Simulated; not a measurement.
**Ionisation of Rn⁷⁴⁺: one atom, several choices of relativity**

The task here is to estimate one member of a computed series from the others.

The numbers are computed with a radial shooting solver on a logarithmic mesh, Libxc functionals (Kohn-Sham, PBE, spin-unpolarised, spherical densities), except any that are marked as measured or tabulated.

2 further runs of the same task are left out: 2 set aside as unsound or not needed.

## Starting point

| Quantity | Value |
| --- | --- |
| element | radon (Z = 86) |
| charge | +74 |
| electrons | 12 |
| configuration | [Ne] 3s2 |
| ion | Rn⁷⁵⁺, [Ne] 3s1 |
| choices | non-relativistic; scalar-relativistic; Dirac, 2j+1 shares; scalar-relativistic, finite nucleus; Dirac, 2j+1 shares, finite nucleus; Dirac, c × 1.25; Dirac, c × 0.75; Dirac, c × 0.85 |

The outer shells:

Rn⁷⁴⁺
```
[Ne] core
3s [↑↓]
```

Rn⁷⁵⁺
```
[Ne] core
3s [↑ ]
```

Set-up of the first run:

The run's settings:

```text
Z 86
configuration [Ne] 3s2 3p0 4s0
relativity non-relativistic
functional pbe,pbe
spin unpolarised
nucleus point
```

Among the steps run: non-relativistic: Rn⁷⁴⁺.

One of the session's tables, all rows but one given; the rest of the session is left out.

It belongs to the step «non-relativistic: Rn⁷⁴⁺». From the orbitals of this run (lengths in bohr):

| level | <r> | outermost maximum (interpolated) | 90 % within | nodes |
| --- | --- | --- | --- | --- |
| 1s | 0.01758 | 0.0117 | 0.0312 | 0 |
| 2s | 0.07273 | 0.0628 | 0.111 | 1 |
| 2p | ? | ? | ? | ? |
| 3s | 0.1689 | 0.162 | 0.244 | 2 |
| 3p | 0.1586 | 0.151 | 0.234 | 1 |
| 4s | 0.3054 | 0.311 | 0.428 | 3 |

Q: Estimate the row for 2p from the others.

**Answer.** <r>: 0.06132; outermost maximum (interpolated): 0.0486; 90 % within: 0.0985; nodes: 0. In the column «<r>» it lies between 1s (0.01758) and 2s (0.07273).

Caveats from the session: Spin polarisation and multiplet splitting of open shells are left out at every level.

Timing: 16 timed runs behind this needed 0.04 to 0.06 s of wall time each (median 0.04 s), on one thread (processor not recorded).
